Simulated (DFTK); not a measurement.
The system is DyAgB4F16.

```
Dy Ag B F
1.0
     6.81479    0.00000   -0.82804
     0.00000    5.27018    0.00000
    -1.81080    0.00000    9.81636
Dy Ag B F
1 1 4 16
Direct
  0.00000 0.90892 0.00000
  0.00000 0.55567 0.50000
  0.16129 0.02057 0.70813
  0.20123 0.47926 0.18665
  0.79877 0.47926 0.81335
  0.83872 0.02057 0.29187
  0.28141 0.82693 0.68440
  0.18745 0.02677 0.86527
  0.95361 0.97263 0.64528
  0.21886 0.25860 0.67443
  0.28471 0.46967 0.32644
  0.98937 0.55977 0.14408
  0.20459 0.23541 0.12103
  0.29076 0.66809 0.11821
  0.79541 0.23541 0.87897
  0.70924 0.66809 0.88179
  0.71529 0.46967 0.67356
  0.01063 0.55977 0.85592
  0.04639 0.97263 0.35472
  0.78114 0.25860 0.32557
  0.71859 0.82693 0.31561
  0.81255 0.02677 0.13473
```

The cell was built by a generator and needn't be a form met in nature.

Program: DFTK 0.8.2. Alike in all runs: task projected density of states; level PBE+U; potentials or basis dojo.nc.sr.pbe.v0_4_1.standard.upf (PBE) for Ag, B, F; PseudoDojo 0.4 nc-sr-04-3plus (PBE, 4f in the core) for Dy; no spin polarisation; cell as given; k mesh 1 × 1 × 1; cutoff (eV) 1143; smearing fermi-dirac 0.05 eV; the mesh is coarse, so values aren't converged.

Task: Order these runs on this cell by their band gap on the k mesh, lowest first.
A. U Ag d U = 4.5 eV
B. U Ag d U = 3 eV
C. U Ag d U = 0 eV
D. U Ag d U = 8 eV
E. U Ag d U = 1.5 eV

Result: C (4.17 eV), E (4.76 eV), B (5.28 eV), A (5.66 eV), D (5.98 eV).

Caveats: all runs use coarse meshes; the Hubbard orbitals reach further out than in other programs, which can move energies by up to some tens of meV an atom; spin-orbit coupling is left out, which moves the levels of the heavy elements; an odd mesh through Γ misses points on the zone boundary, where band edges often lie; the 4f electrons are frozen in the core as for a trivalent ion, so they carry no moment and show no levels.

Cost: 5 timed runs behind this (inputs of 22 atoms) took 21 to 26 min of wall time each (median 24 min), on 4 threads of Intel Xeon at 2.5 GHz (Skylake/Cascade Lake). Launch command: `julia --threads=4 run.jl`. The hosts were shared with other jobs.
